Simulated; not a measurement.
# ThSO (PbFCl type): the equilibrium volume

Aim: the volume at which the pressure of ThSO (PbFCl type) vanishes.

Computed with an electronic-structure code (DFT PBE, scalar-relativistic, plane waves, PAW, unless a step's input says otherwise).

**1. The structure to begin with**

Symmetry: P4/nmm, No. 129, tetragonal system. Conventional cell: a = 4.032 Å, b = 4.032 Å, c = 7.108 Å, α = 90.00°, β = 90.00°, γ = 90.00°. Th (site symmetry 4mm) has 4 O at 2.49 Å and 5 S at 3.03 to 3.16 Å as nearest neighbours. Around O (site symmetry -4m2) lie 4 Th at 2.49 Å. Around S (site symmetry 4mm) lie 5 Th at 3.03 to 3.16 Å.

As a file:

```xyz
6
Lattice="4.0319 0.0000 0.0000 0.0000 4.0319 0.0000 0.0000 0.0000 7.1084" Properties=species:S:1:pos:R:3 pbc="T T T"
Th    2.0160    0.0000    1.4629
Th    0.0000    2.0160    5.6455
O     0.0000    0.0000    0.0000
O     2.0160    2.0160    0.0000
S     2.0160    0.0000    4.6183
S     0.0000    2.0160    2.4901
```

**2. The first run (PBE, 6×6×4 mesh)**

Input file input.yaml:

```yaml
crystal:
  lattice:
    - [4.0319339315, 0.0, 0.0]
    - [0.0, 4.0319339315, 0.0]
    - [0.0, 0.0, 7.1083681915]
  atoms:
    - { symbol: Th, position: [0.5, 0.0, 0.2058] }
    - { symbol: Th, position: [0.0, 0.5, 0.7942] }
    - { symbol: O, position: [0.0, 0.0, 0.0] }
    - { symbol: O, position: [0.5, 0.5, 0.0] }
    - { symbol: S, position: [0.5, 0.0, 0.6497] }
    - { symbol: S, position: [0.0, 0.5, 0.3503] }
basis:
  ecutwfc: 420
  ecutrho_ratio: 4
kpoints:
  mp_grid: { grid: [6, 6, 4] }
hamiltonian:
  xc: pbe
scf:
  occupations: { method: gaussian, width: 0.05 }
output:
  forces: true
  stress: true
  eigenvalues: true
```

Launch:

```bash
dft run input.yaml --threads 8 --pin off --max-ram 12288MiB --backend cpu --events-out ev --progress --plain --runs-dir out
```

What it wrote, shortened:

```text
Warning: RAYON_NUM_THREADS=8 ignored (pool sized by the plan → 8); use --threads N
[...]
Pseudopotentials: kind: paw
Pseudopotential: Th, paw, valence charge 12, recommended cutoff 420 eV (normal), Th.paw
Pseudopotential: O, paw, valence charge 6, recommended cutoff 420 eV (normal), O.paw
Pseudopotential: S, paw, valence charge 6, recommended cutoff 420 eV (normal), S.paw
Functional definition: PBE
[...]
Crystal: 6 atoms, lattice volume = 115.557 Å³
Basis set: ecut = 420 eV, 2271 PW (Γ), exchange–correlation on 54×54×96 points (8 copies of the dense FFT grid, shifted against one another)
Bands: 30, of which v1, the nominal top of the filled ones, is band 24 counted from 1 (23 counted from 0)
Symmetry: 16 space group operations
[...]
SCF converged after 6 iterations
Free energy (F): -29419.164219 eV
[...]
E sigma→0 (E₀):  -29419.164219 eV
Fermi energy:    11.500461 eV
[...]
--- Forces (eV/Å), atoms counted from 1 ---
  atom   1  Th    -0.00000000     0.00000000    -1.75465298
  atom   2  Th     0.00000000     0.00000000     1.75465298
  atom   3  O      0.00000000     0.00000000    -0.00000000
  atom   4  O     -0.00000000     0.00000000     0.00000000
  atom   5  S      0.00000000     0.00000000    -0.55788860
  atom   6  S     -0.00000000     0.00000000     0.55788860
[...]
--- Stress (GPa, compression-positive) ---
       -8.394562       0.000000      -0.000000
        0.000000      -8.394562       0.000000
       -0.000000       0.000000     -11.401581
  P = ⅓ Tr σ = -9.3969 GPa (-93.969 kbar)
--- Band table (eV; the first three rows and the last of 30) ---
[...]
```

Wall time 1.4 s (8 threads of Arm Neoverse V2, shared host); peak memory 0.56 GiB.

This gives: volume 19.260 Å³/atom, pressure -9.40 GPa, gap on the mesh 0.94 eV.

**3. Shape and atoms relaxed at this volume (PBE, 6×6×4 mesh)**

Changes to input.yaml since step 2:

```diff
@@ -25 +25,5 @@
   eigenvalues: true
+relax:
+  f_tol: 0.04
+  max_steps: 40
+  cell: { stress_tol: 0.4, fix: [volume] }
```

Launch:

```bash
dft run input.yaml --threads 8 --pin off --max-ram 12288MiB --backend cpu --events-out ev --progress --plain --runs-dir out
```

What it wrote:

```text
Warning: RAYON_NUM_THREADS=8 ignored (pool sized by the plan → 8); use --threads N
Engine: dft, aarch64-unknown-linux-gnu
[... 5 set-up lines as earlier in the session ...]
  parameter kappa = 0.804
  parameter beta = 0.06672455060314922
  exchange = pbe_x(kappa = kappa, mu = beta*pi^2/3)
  correlation = pbe_c(beta = beta)
Crystal: 6 atoms, lattice volume = 115.557 Å³
Basis set: ecut = 420 eV, 2271 PW (Γ), exchange–correlation on 54×54×96 points (8 copies of the dense FFT grid, shifted against one another)
Bands: 30, of which v1, the nominal top of the filled ones, is band 24 counted from 1 (23 counted from 0)
[... 1 set-up line as earlier in the session ...]
Space group: P4/nmm (ITA 129), of the structure as read, at distance tolerance 4.9e-5 Å
k-points: 30 of 144
Non-local potential: Th, projectors of the file, l = 0: 3, l = 1: 2, l = 2: 2, l = 3: 3
Non-local potential: O, projectors of the file, l = 0: 2, l = 1: 2, l = 2: 1
Non-local potential: S, projectors of the file, l = 0: 2, l = 1: 2, l = 2: 2
PAW form: soft (Blöchl's): semilocal exchange-correlation on the pseudo side does not see the compensation charge
PAW one-centre angular grid: Th, 590 points (default); XC on 64 Gauss nodes
PAW one-centre angular grid: O, 110 points (default); XC on 64 Gauss nodes
PAW one-centre angular grid: S, 110 points (default); XC on 64 Gauss nodes
Initial density: superposition of atomic densities (neutral atoms: chi_scale 0, normalization atom), corrected by the library's trained network
Initial wavefunctions: pseudopotential atomic-orbital guess
Functional: x = pbe(κ = 0.804, μ = 0.2195149727645171), c = pbe(β = 0.06672455060314922)
SCF iter   1: F=—  HF=-29419.152473 eV  |F-HF|=—  |Δ(HF+E_count)|=         —  Δρ=4.66e-3  dr2=1.24e-2  ethr=1.77e-3  ⟨swp⟩=5.0  Hψ=3965  notcnv=0
preconditioner: auto → Resta (q_TF=auto, 2.357 Å⁻¹)  ε∞=5.0  [insulator: Δε(μ)=0.942 eV  Ē_g=11.414 eV  σ=0.050 eV  W_gap=1.00  n_scr=28 (ndim 8)  ℏωp=22.9 eV  f_vac=0.000  D(μ)=0.00/eV (n_scr^D=0)  ε∞_Penn≈5.0]
SCF iter   2: F=—  HF=-29419.160163 eV  |F-HF|=—  |Δ(HF+E_count)|=   7.69e-3  Δρ=2.64e-3  dr2=2.47e-3  ethr=2.58e-5  ⟨swp⟩=2.2  Hψ=1549  notcnv=0  defer=11
SCF iter   3: F=—  HF=-29419.163878 eV  |F-HF|=—  |Δ(HF+E_count)|=   3.71e-3  Δρ=1.24e-3  dr2=1.28e-3  ethr=5.15e-6  ⟨swp⟩=2.0  Hψ=1512  notcnv=0  defer=11
SCF iter   4: F=—  HF=-29419.164188 eV  |F-HF|=—  |Δ(HF+E_count)|=   3.10e-4  Δρ=1.91e-4  dr2=1.69e-5  ethr=2.67e-6  ⟨swp⟩=2.0  Hψ=1278  notcnv=0  defer=11
SCF iter   5: F=—  HF=-29419.164218 eV  |F-HF|=—  |Δ(HF+E_count)|=   2.98e-5  Δρ=3.40e-5  dr2=8.50e-7  ethr=3.52e-8  ⟨swp⟩=2.0  Hψ=1569  notcnv=0  defer=12
SCF iter   6: F=-29419.164219 eV  HF=-29419.164219 eV  |F-HF|=5.79e-8  |Δ(HF+E_count)|=   1.17e-6  Δρ=7.34e-6  dr2=3.51e-8  ethr=2.08e-10  ⟨swp⟩=11.6  Hψ=4668  notcnv=0
SCF 1 converged in 6 iterations: F = -29419.164219 eV  dr2 = 3.51e-8
relax step   1: F+E_penalty+E_count = -29419.16421904 eV  Δ(F+E_penalty+E_count) = +0.000e0 eV  max|allowed force component| = 1.755e0 eV/Å  Δτ_max = 0.0000 Å  P = -9.397 GPa  Ω = 115.557 Å³  fix = [volume]  reactions: volume -9.397 GPa  (6 SCF iters, dr2 threshold 1.00e-7 eV, accepted)
[... 13 lines left out ...]
relax step   2: F+E_penalty+E_count = -29419.07033698 eV  Δ(F+E_penalty+E_count) = +9.388e-2 eV  max|allowed force component| = 2.339e0 eV/Å  Δτ_max = 0.1947 Å  P = -4.600 GPa  Ω = 115.557 Å³  fix = [volume]  (7 SCF iters, dr2 threshold 6.00e-7 eV, rejected (line search))
[... 11 lines left out ...]
relax step   3: F+E_penalty+E_count = -29419.34240078 eV  Δ(F+E_penalty+E_count) = -1.782e-1 eV  max|allowed force component| = 1.386e-1 eV/Å  Δτ_max = 0.0843 Å  P = -7.907 GPa  Ω = 115.557 Å³  energy of the carried Pulay correction = +4.847e-17 eV  fix = [volume]  reactions: volume -7.907 GPa  (8 SCF iters, accepted)
[... 8 lines left out ...]
relax step   4: F+E_penalty+E_count = -29419.34596706 eV  Δ(F+E_penalty+E_count) = -3.566e-3 eV  max|allowed force component| = 3.499e-2 eV/Å  Δτ_max = 0.0202 Å  P = -7.963 GPa  Ω = 115.557 Å³  fix = [volume]  reactions: volume -7.963 GPa  (5 SCF iters, dr2 threshold 6.00e-7 eV, accepted)
[... 9 lines left out ...]
relax step   5: F+E_penalty+E_count = -29419.34600210 eV  Δ(F+E_penalty+E_count) = -3.504e-5 eV  max|allowed force component| = 3.519e-2 eV/Å  Δτ_max = 0.0000 Å  P = -7.961 GPa  Ω = 115.557 Å³  fix = [volume]  reactions: volume -7.961 GPa  stress off target by 1.08e-1 GPa on what of the cell is left free  SCF on the basis re-selected at this cell (its energy is not comparable with the rows above)  (4 SCF iters)
basis re-selected at this cell: Δ(F+E_penalty+E_count) = -3.504e-5 eV, ΔP = +0.002 GPa vs the last step (what re-selecting the basis moved, of the pressure what is left beyond the Pulay correction that the steps carried, after the strain that the cell walked since its last selection, with what the two solves' SCF thresholds leave and, on support functions, any second-order correction that the steps lacked; it is no measure of the basis error at this ecutwfc). The dense FFT grid was sized anew with the basis: this SCF ran on 30×30×48 points, the steps before it on 27×27×48, so part of this shift can come from that change (see relax.cell in the input reference). This SCF's stress stands 1.08e-1 GPa from its target on what of the cell is left free (relax.cell.stress_tol is 4.00e-1 GPa) and its largest allowed force component is 3.52e-2 eV/Å (relax.f_tol is 4.00e-2 eV/Å): within both
SCF converged after 4 iterations
Free energy (F): -29419.346002 eV
Harris-Foulkes:  -29419.346002 eV  (|F-HF|=2.48e-9)
Internal energy: -29419.346002 eV  (E = F + TS)
E sigma→0 (E₀):  -29419.346002 eV
Fermi energy:    11.624961 eV
--- Per-component energies (eV) ---
  E_band       = -7.260109
  E_kinetic    = 1011.750136
  E_local      = -1912.310486  (includes V_loc(G=0)·N_el)
  E_nonlocal   = 467.312569
  E_hartree    = 659.427488
  E_xc         = -1120.733223
  E_vxc        = -719.469196  (∫ρ·V_xc dr)
  E_paw        = -25612.785700  (= ΣΔE_a)
  E_vpaw       = -173.403886  (= ΣTr[D̂ρ^β])
  E_aug_tail   = 0.004863  (compensation charges beyond the density's cutoff)
  E_ewald      = -2912.011649
  E_smearing   = -0.000000  (= −TS)
  E_closure    = -0.000000  (closes the sum)
  Σ components = -29419.346002   (vs F -29419.346002, Δ=0.00e0)
--- Forces (eV/Å), atoms counted from 1 ---
  atom   1  Th    -0.00000000    -0.00000000     0.03518840
  atom   2  Th     0.00000000     0.00000000    -0.03518840
  atom   3  O      0.00000000    -0.00000000     0.00000000
  atom   4  O     -0.00000000     0.00000000     0.00000000
  atom   5  S      0.00000000     0.00000000    -0.00463282
  atom   6  S     -0.00000000    -0.00000000     0.00463282
  max |Σ_I F_I| component: 0.00e0 eV/Å
--- Stress (GPa, compression-positive) ---
       -7.907354       0.000000       0.000000
        0.000000      -7.907354       0.000000
        0.000000       0.000000      -8.068810
  P = ⅓ Tr σ = -7.9612 GPa (-79.612 kbar)
--- Band table (eV; the first three rows and the last of 30) ---
  k-point 0: bands = ["-27.8248", "-27.7605", "-8.6149", "-6.7153", "-5.7739", "-5.7739", "-5.5136", "-5.4434", "-5.4434", "-4.1463", "-0.2875", "0.0661", "6.3972", "6.4968", "6.5586", "6.5586", "7.9671", "7.9671", "8.3640", "9.3984", "9.3984", "10.9461", "10.9461", "10.9738", "12.2761", "13.2764", "13.7578", "13.9906", "13.9906", "14.1980"]
[... 3 lines left out ...]
--- Relaxed structure (4 steps of the walk, 3 accepted, 1 SCFs on fresh bases) ---
  F+E_penalty+E_count = -29419.34600210 eV   max|allowed force component| = 3.519e-2 eV/Å   (the final SCF, on the basis selected at the relaxed cell)
  cell:  # Å, volume = 115.5571 Å³
    - [4.047098677573452, -6.376978817058048e-34, 9.56546822558707e-34]
    - [-6.376978817058048e-34, 4.047098677573452, 7.074460875173771e-34]
    - [1.6864083396890127e-33, 1.2472395012283322e-33, 7.055196946267365]
  atoms:
    - { symbol: Th, position: [0.5, 0.0, 0.19410281367401558] }
    - { symbol: Th, position: [7.712364443973776e-36, 0.5, 0.8058971863259846] }
    - { symbol: O, position: [-1.4603735253589167e-34, 1.8546030753437107e-68, -3.253861606945916e-19] }
    - { symbol: O, position: [0.5, 0.5, -3.253861606945919e-19] }
    - { symbol: S, position: [0.5, -4.276423536147513e-50, 0.6422372218966228] }
    - { symbol: S, position: [2.047508366900151e-34, 0.5, 0.35776277810337725] }
```

Wall time 5.2 s (8 threads of Arm Neoverse V2, shared host); peak memory 0.59 GiB.

The steps of the relaxation:

```tsv
step	energy from step 1 (meV/atom)	largest force component (eV/Å)	pressure (GPa)	volume (Å³/atom)
1	0.0	1.755	-9.40	19.260
2	15.6	2.339	-4.60	19.260
3	-29.7	0.139	-7.91	19.260
4	-30.3	0.035	-7.96	19.260
5	-30.3	0.035	-7.96	19.260
```

Step 1 is the start. Step 2 was tried and not accepted. Step 5 repeats the geometry before it on a plane-wave basis chosen anew for the final cell, which leaves the energy as it was.

Read off: volume 19.260 Å³/atom, pressure -7.96 GPa, mesh gap 1.30 eV.

**4. Next volume: 18.297 Å³/atom, shape and atoms relaxed (PBE, 6×6×4 mesh)**

Input file input.yaml:

```yaml
crystal:
  lattice:
    - [3.9784905306, 0.0, 0.0]
    - [0.0, 3.9784905306, 0.0]
    - [0.0, 0.0, 6.9355942315]
  atoms:
    - { symbol: Th, position: [0.5, 0.0, 0.1941028137] }
    - { symbol: Th, position: [0.0, 0.5, 0.8058971863] }
    - { symbol: O, position: [0.0, 0.0, 0.0] }
    - { symbol: O, position: [0.5, 0.5, 0.0] }
    - { symbol: S, position: [0.5, 0.0, 0.6422372219] }
    - { symbol: S, position: [0.0, 0.5, 0.3577627781] }
basis:
  ecutwfc: 420
  ecutrho_ratio: 4
kpoints:
  mp_grid: { grid: [6, 6, 4] }
hamiltonian:
  xc: pbe
scf:
  occupations: { method: gaussian, width: 0.05 }
output:
  forces: true
  stress: true
  eigenvalues: true
relax:
  f_tol: 0.04
  max_steps: 40
  cell: { stress_tol: 0.4, fix: [volume] }
```

Launch:

```bash
dft run input.yaml --threads 8 --pin off --max-ram 12288MiB --backend cpu --events-out ev --progress --plain --runs-dir out
```

What it wrote:

```text
Warning: RAYON_NUM_THREADS=8 ignored (pool sized by the plan → 8); use --threads N
[... 10 set-up lines as earlier in the session ...]
Crystal: 6 atoms, lattice volume = 109.779 Å³
Basis set: ecut = 420 eV, 2151 PW (Γ), exchange–correlation on 54×54×96 points (8 copies of the dense FFT grid, shifted against one another)
Bands: 30, of which v1, the nominal top of the filled ones, is band 24 counted from 1 (23 counted from 0)
[... 1 set-up line as earlier in the session ...]
Space group: P4/nmm (ITA 129), of the structure as read, at distance tolerance 4.8e-5 Å
k-points: 30 of 144
[... 10 set-up lines as earlier in the session ...]
SCF iter   1: F=—  HF=-29419.514401 eV  |F-HF|=—  |Δ(HF+E_count)|=         —  Δρ=4.45e-3  dr2=8.19e-3  ethr=1.77e-3  ⟨swp⟩=5.3  Hψ=3980  notcnv=0
preconditioner: auto → Resta (q_TF=auto, 2.377 Å⁻¹)  ε∞=5.0  [insulator: Δε(μ)=1.194 eV  Ē_g=11.773 eV  σ=0.050 eV  W_gap=1.00  n_scr=20 (ndim 8)  ℏωp=23.5 eV  f_vac=0.000  D(μ)=0.00/eV (n_scr^D=0)  ε∞_Penn≈5.0]
SCF iter   2: F=—  HF=-29419.520759 eV  |F-HF|=—  |Δ(HF+E_count)|=   6.36e-3  Δρ=2.45e-3  dr2=1.87e-3  ethr=1.71e-5  ⟨swp⟩=2.2  Hψ=1886  notcnv=0  defer=10
SCF iter   3: F=—  HF=-29419.524122 eV  |F-HF|=—  |Δ(HF+E_count)|=   3.36e-3  Δρ=1.04e-3  dr2=8.96e-4  ethr=3.89e-6  ⟨swp⟩=2.0  Hψ=1514  notcnv=0  defer=10
SCF iter   4: F=—  HF=-29419.524091 eV  |F-HF|=—  |Δ(HF+E_count)|=   3.08e-5  Δρ=1.67e-4  dr2=1.43e-5  ethr=1.87e-6  ⟨swp⟩=2.0  Hψ=1348  notcnv=0  defer=10
SCF iter   5: F=—  HF=-29419.524107 eV  |F-HF|=—  |Δ(HF+E_count)|=   1.55e-5  Δρ=3.51e-5  dr2=1.10e-6  ethr=2.97e-8  ⟨swp⟩=2.0  Hψ=1448  notcnv=0  defer=11
SCF iter   6: F=-29419.524108 eV  HF=-29419.524108 eV  |F-HF|=2.96e-8  |Δ(HF+E_count)|=   1.05e-6  Δρ=7.01e-6  dr2=5.35e-8  ethr=2.08e-10  ⟨swp⟩=10.2  Hψ=4897  notcnv=0
SCF 1 converged in 6 iterations: F = -29419.524108 eV  dr2 = 5.35e-8
relax step   1: F+E_penalty+E_count = -29419.52410770 eV  Δ(F+E_penalty+E_count) = +0.000e0 eV  max|allowed force component| = 5.560e-1 eV/Å  Δτ_max = 0.0000 Å  P = -1.624 GPa  Ω = 109.779 Å³  fix = [volume]  reactions: volume -1.624 GPa  (6 SCF iters, dr2 threshold 1.00e-7 eV, accepted)
[... 13 lines left out ...]
relax step   2: F+E_penalty+E_count = -29419.49275596 eV  Δ(F+E_penalty+E_count) = +3.135e-2 eV  max|allowed force component| = 1.116e0 eV/Å  Δτ_max = 0.0811 Å  P = -3.931 GPa  Ω = 109.779 Å³  energy of the carried Pulay correction = +4.975e-17 eV  fix = [volume]  (7 SCF iters, dr2 threshold 6.00e-7 eV, rejected (line search))
[... 11 lines left out ...]
relax step   3: F+E_penalty+E_count = -29419.54850879 eV  Δ(F+E_penalty+E_count) = -2.440e-2 eV  max|allowed force component| = 5.433e-2 eV/Å  Δτ_max = 0.0299 Å  P = -2.722 GPa  Ω = 109.779 Å³  energy of the carried Pulay correction = +4.975e-17 eV  fix = [volume]  reactions: volume -2.722 GPa  (8 SCF iters, accepted)
[... 8 lines left out ...]
relax step   4: F+E_penalty+E_count = -29419.54836674 eV  Δ(F+E_penalty+E_count) = +1.420e-4 eV  max|allowed force component| = 6.279e-2 eV/Å  Δτ_max = 0.0126 Å  P = -2.826 GPa  Ω = 109.779 Å³  energy of the carried Pulay correction = +4.975e-17 eV  fix = [volume]  (5 SCF iters, dr2 threshold 1.84e-7 eV, rejected (line search))
[... 9 lines left out ...]
relax step   5: F+E_penalty+E_count = -29419.54897951 eV  Δ(F+E_penalty+E_count) = -4.707e-4 eV  max|allowed force component| = 3.828e-3 eV/Å  Δτ_max = 0.0043 Å  P = -2.788 GPa  Ω = 109.779 Å³  energy of the carried Pulay correction = +4.975e-17 eV  fix = [volume]  reactions: volume -2.788 GPa  (6 SCF iters, accepted)
[... 8 lines left out ...]
relax step   6: F+E_penalty+E_count = -29419.54917448 eV  Δ(F+E_penalty+E_count) = -1.950e-4 eV  max|allowed force component| = 3.789e-3 eV/Å  Δτ_max = 0.0000 Å  P = -2.788 GPa  Ω = 109.779 Å³  fix = [volume]  reactions: volume -2.788 GPa  stress off target by 6.28e-2 GPa on what of the cell is left free  SCF on the basis re-selected at this cell (its energy is not comparable with the rows above)  (4 SCF iters)
basis re-selected at this cell: Δ(F+E_penalty+E_count) = -1.950e-4 eV, ΔP = +0.000 GPa vs the last step (what re-selecting the basis moved, of the pressure what is left beyond the Pulay correction that the steps carried, after the strain that the cell walked since its last selection, with what the two solves' SCF thresholds leave and, on support functions, any second-order correction that the steps lacked; it is no measure of the basis error at this ecutwfc). This SCF's stress stands 6.28e-2 GPa from its target on what of the cell is left free (relax.cell.stress_tol is 4.00e-1 GPa) and its largest allowed force component is 3.79e-3 eV/Å (relax.f_tol is 4.00e-2 eV/Å): within both
SCF converged after 4 iterations
Free energy (F): -29419.549174 eV
Harris-Foulkes:  -29419.549174 eV  (|F-HF|=6.33e-10)
Internal energy: -29419.549174 eV  (E = F + TS)
E sigma→0 (E₀):  -29419.549174 eV
Fermi energy:    12.362719 eV
--- Per-component energies (eV) ---
  E_band       = 30.638169
  E_kinetic    = 1018.442832
  E_local      = -1789.020897  (includes V_loc(G=0)·N_el)
  E_nonlocal   = 467.931808
  E_hartree    = 614.866409
  E_xc         = -1123.181017
  E_vxc        = -722.762399  (∫ρ·V_xc dr)
  E_paw        = -25613.150998  (= ΣΔE_a)
  E_vpaw       = -173.691146  (= ΣTr[D̂ρ^β])
  E_aug_tail   = 0.004862  (compensation charges beyond the density's cutoff)
  E_ewald      = -2995.442172
  E_smearing   = -0.000000  (= −TS)
  E_closure    = 0.000000  (closes the sum)
  Σ components = -29419.549174   (vs F -29419.549174, Δ=0.00e0)
--- Forces (eV/Å), atoms counted from 1 ---
  atom   1  Th     0.00000000    -0.00000000     0.00141295
  atom   2  Th    -0.00000000     0.00000000    -0.00141295
  atom   3  O      0.00000000    -0.00000000    -0.00000000
  atom   4  O     -0.00000000     0.00000000     0.00000000
  atom   5  S      0.00000000     0.00000000     0.00378922
  atom   6  S     -0.00000000    -0.00000000    -0.00378922
  max |Σ_I F_I| component: 2.86e-17 eV/Å
--- Stress (GPa, compression-positive) ---
       -2.756286       0.000000       0.000000
        0.000000      -2.756286       0.000000
        0.000000       0.000000      -2.850547
  P = ⅓ Tr σ = -2.7877 GPa (-27.877 kbar)
--- Band table (eV; the first three rows and the last of 30) ---
  k-point 0: bands = ["-26.8171", "-26.7413", "-7.9227", "-5.9795", "-4.8401", "-4.8401", "-4.5324", "-4.4652", "-4.4652", "-3.2811", "0.4504", "0.7071", "7.1151", "7.1852", "7.2847", "7.2847", "8.7218", "8.7218", "8.9605", "10.0021", "10.0021", "11.7402", "11.7679", "11.7679", "12.9560", "14.1864", "14.7223", "14.9265", "14.9265", "15.1793"]
[... 3 lines left out ...]
--- Relaxed structure (5 steps of the walk, 3 accepted, 1 SCFs on fresh bases) ---
  F+E_penalty+E_count = -29419.54917448 eV   max|allowed force component| = 3.789e-3 eV/Å   (the final SCF, on the basis selected at the relaxed cell)
  cell:  # Å, volume = 109.7793 Å³
    - [4.001470233652852, -8.001204563312501e-35, 4.800722737987501e-34]
    - [-8.001204563312501e-35, 4.001470233652852, 5.200782966153125e-34]
    - [8.368969254174803e-34, 9.066383358689368e-34, 6.856163298480825]
  atoms:
    - { symbol: Th, position: [0.5, -4.0340466012888834e-36, 0.1984843496096321] }
    - { symbol: Th, position: [-4.331557538133946e-34, 0.5, 0.8015156503903678] }
    - { symbol: O, position: [2.9751093684505565e-35, 8.068093202577783e-36, 2.776878058465517e-35] }
    - { symbol: O, position: [0.5, 0.5, -2.4991902526189657e-34] }
    - { symbol: S, position: [0.5, -4.0340466012888674e-36, 0.6385450893259474] }
    - { symbol: S, position: [4.472749169179059e-34, 0.5, 0.36145491067405255] }
```

Wall time 5.8 s (8 threads of Arm Neoverse V2, shared host); peak memory 0.58 GiB.

Step by step:

```tsv
step	energy from step 1 (meV/atom)	largest force component (eV/Å)	pressure (GPa)	volume (Å³/atom)
1	0.0	0.556	-1.62	18.297
2	5.2	1.116	-3.93	18.297
3	-4.1	0.054	-2.72	18.297
4	-4.0	0.063	-2.83	18.297
5	-4.1	0.004	-2.79	18.297
6	-4.2	0.004	-2.79	18.297
```

Step 1 is the start. Steps 2, 4 were tried and not accepted. Step 6 repeats the geometry before it on a plane-wave basis chosen anew for the final cell, which leaves the energy as it was.

In short: volume 18.297 Å³/atom, pressure -2.79 GPa, gap on the mesh 1.19 eV.

(Continued in part 2 of 3.)
